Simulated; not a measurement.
# Al14FeN16: the cost of one run

Method: DFT PBE, scalar-relativistic, plane waves, PAW.

2 further runs of the same task are left out: 1 that didn't finish, 1 set aside as unsound or not needed.

### 1 The structure to begin with

The structure is hexagonal, space group P6_3mc (No. 186). Conventional cell: a = 3.130 Å, b = 3.130 Å, c = 5.018 Å, α = 90.00°, β = 90.00°, γ = 120.00°. Around Al (site symmetry 3m) lie 4 N at 1.90 to 1.91 Å. N (site symmetry 3m) is surrounded by 4 Al at 1.90 to 1.91 Å.

Structure file:

```
CELL_PARAMETERS angstrom
3.13021 0.00000 0.00000
-1.56510 2.71084 0.00000
0.00000 0.00000 5.01804
ATOMIC_POSITIONS crystal
Al 0.66667 0.33333 0.49923
Al 0.33333 0.66667 0.99923
N 0.66667 0.33333 0.88077
N 0.33333 0.66667 0.38077
```

It goes back to an entry of the Materials Project.

This cell was relaxed beforehand with the same method: volume 10.65 Å³/atom, gap on the mesh 4.03 eV.

### 2 Relaxing the first end

The supercell's rows are 2 0 0; -2 -2 0; 0 0 -2 in vectors of the relaxed cell. Atom 1 is the Fe that will move.

The input, input.yaml:

```yaml
crystal:
  lattice:
    - [6.2604168406, 0.0, 0.0]
    - [-3.1302084203, -5.4216800222, 0.0]
    - [0.0, 0.0, -10.0360866433]
  atoms:
    - { symbol: Fe, position: [0.1666666667, 0.3333333333, 0.2503828871], spin: 4.0 }
    - { symbol: Al, position: [0.1666666667, 0.3333333333, 0.7503828871] }
    - { symbol: Al, position: [0.6666666667, 0.3333333333, 0.2503828871] }
    - { symbol: Al, position: [0.6666666667, 0.3333333333, 0.7503828871] }
    - { symbol: Al, position: [0.1666666667, 0.8333333333, 0.2503828871] }
    - { symbol: Al, position: [0.1666666667, 0.8333333333, 0.7503828871] }
    - { symbol: Al, position: [0.6666666667, 0.8333333333, 0.2503828871] }
    - { symbol: Al, position: [0.6666666667, 0.8333333333, 0.7503828871] }
    - { symbol: Al, position: [0.8333333333, 0.1666666667, 0.0003828871] }
    - { symbol: Al, position: [0.8333333333, 0.1666666667, 0.5003828871] }
    - { symbol: Al, position: [0.3333333333, 0.1666666667, 0.0003828871] }
    - { symbol: Al, position: [0.8333333333, 0.6666666667, 0.0003828871] }
    - { symbol: Al, position: [0.8333333333, 0.6666666667, 0.5003828871] }
    - { symbol: Al, position: [0.3333333333, 0.6666666667, 0.0003828871] }
    - { symbol: Al, position: [0.3333333333, 0.6666666667, 0.5003828871] }
    - { symbol: "N", position: [0.1666666667, 0.3333333333, 0.0596171129] }
    - { symbol: "N", position: [0.1666666667, 0.3333333333, 0.5596171129] }
    - { symbol: "N", position: [0.6666666667, 0.3333333333, 0.0596171129] }
    - { symbol: "N", position: [0.6666666667, 0.3333333333, 0.5596171129] }
    - { symbol: "N", position: [0.1666666667, 0.8333333333, 0.0596171129] }
    - { symbol: "N", position: [0.1666666667, 0.8333333333, 0.5596171129] }
    - { symbol: "N", position: [0.6666666667, 0.8333333333, 0.0596171129] }
    - { symbol: "N", position: [0.6666666667, 0.8333333333, 0.5596171129] }
    - { symbol: "N", position: [0.8333333333, 0.1666666667, 0.3096171129] }
    - { symbol: "N", position: [0.8333333333, 0.1666666667, 0.8096171129] }
    - { symbol: "N", position: [0.3333333333, 0.1666666667, 0.3096171129] }
    - { symbol: "N", position: [0.3333333333, 0.1666666667, 0.8096171129] }
    - { symbol: "N", position: [0.8333333333, 0.6666666667, 0.3096171129] }
    - { symbol: "N", position: [0.8333333333, 0.6666666667, 0.8096171129] }
    - { symbol: "N", position: [0.3333333333, 0.6666666667, 0.3096171129] }
    - { symbol: "N", position: [0.3333333333, 0.6666666667, 0.8096171129] }
basis:
  ecutwfc: 420
  xc_grid: 2
kpoints:
  mp_grid: { grid: [2, 2, 2], shift: [0.0, 0.0, 0.0] }
hamiltonian:
  xc: pbe
scf:
  occupations: { method: gaussian, width: 0.02 }
output:
  forces: true
  stress: false
  eigenvalues: true
  populations: true
  write_density: true
  write_potential: true
  elf: true
  volumetric_format: npy
magnetization:
  spin_polarized: true
relax:
  adjacent_minimum: "off"
  f_tol: 0.02
  max_steps: 60
```

Run with:

```console
$ dft run input.yaml --threads 4 --pin off --max-ram 10240MiB --backend cpu --events-out ev --progress --plain --runs-dir out
```

Q: Estimate wall time and peak memory on 4 threads of Intel Xeon at 2.50GHz (Skylake/Cascade Lake), shared host.

About 2.9 min, with a peak of 1.3 GiB.
